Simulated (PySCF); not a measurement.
**AgF (SMILES [F][Ag]) at BLYP/def2-TZVP (core potential)**

What is the energy change on altering one bond length of AgF at BLYP/def2-TZVP (core potential)? The job is set up through a Python script.

Program for the calculation: PySCF 2.14.0.

2 further runs of the same task are left out: 2 set aside as unsound or not needed. Runs told in other sessions of the task aren't counted.

### 1 Starting point

The species is AgF (2 atoms), meant as a singlet with charge 0. As SMILES, `[F][Ag]`. Geometry: relaxed at PBE0-D4/def2-TZVP.

Bond lengths: F1–Ag2 1.986 Å.

### 2 A single-point energy at BLYP/def2-TZVP (core potential)

Contents of input.py:

```python
from pyscf import gto, dft

system = gto.Mole()
system.atom = [
    ('F', (0.860000, -0.334300, 0.425600)),
    ('Ag', (-0.830500, 0.274100, -0.421500)),
]
system.charge = 0
system.max_memory = 1860
system.basis = 'def2-tzvp'
system.verbose = 3
system.ecp = {'Ag': 'def2-svp'}
system.build()

mf = dft.RKS(system, xc='blyp')
mf.conv_tol = 1e-10
mf.grids.level = 5
mf.kernel()
if not mf.converged:
    mf = mf.newton().run(mf.mo_coeff, mf.mo_occ)

e_final = mf.e_tot
print('Final energy', e_final)
```

Command:

```sh
OMP_NUM_THREADS=1 python input.py
```

The log of the run:

```text
converged SCF energy = -246.830467747624
Final energy -246.83046774762428
```

It took 5.7 s on 1 thread of Arm Neoverse V2, shared host; peak memory 0.33 GiB.

### 3 The distorted shape at the same level

Contents of input.py:

```python
from pyscf import gto, dft

molecule = gto.M(
    atom='''
F      1.113589    -0.425565     0.552672
Ag    -0.830500     0.274100    -0.421500
''',
    spin=0,
    max_memory=1860,
    ecp={'Ag': 'def2-svp'},
    verbose=3,
    basis='def2-tzvp',
)

mf = dft.RKS(molecule, xc='blyp')
mf.grids.level = 5
mf.conv_tol = 1e-10
mf.kernel()
if not mf.converged:
    mf = mf.newton().run(mf.mo_coeff, mf.mo_occ)

etot = mf.e_tot
print('E = %.10f Eh' % etot)
```

Command:

```sh
OMP_NUM_THREADS=1 python input.py
```

The log of the run:

```text
converged SCF energy = -246.818719112491
E = -246.8187191125 Eh
```

Wall time 5.7 s (1 thread of Arm Neoverse V2, shared host); peak memory 0.33 GiB.

### 4 Summary of results

At BLYP/def2-TZVP (core potential):

```
                                                          quantity          value
                                         first shape: total energy  -246.83047 Eh
                                        first shape: dipole moment         5.03 D
                                          first shape: HOMO energy       -6.53 eV
                                          first shape: LUMO energy       -4.28 eV
                                        first shape: HOMO–LUMO gap        2.25 eV
                                     distorted shape: total energy  -246.81872 Eh
                                    distorted shape: dipole moment         5.93 D
                                      distorted shape: HOMO energy       -6.20 eV
                                      distorted shape: LUMO energy       -4.69 eV
                                    distorted shape: HOMO–LUMO gap        1.51 eV
energy change with the F1–Ag2 bond stretched from 1.986 to 2.284 Å       0.320 eV
```

What this shows: With the F1–Ag2 bond stretched from 1.986 to 2.284 Å the energy rises by 0.32 eV (7.4 kcal/mol). The first shape isn't relaxed at this level, so the change isn't measured from a minimum.
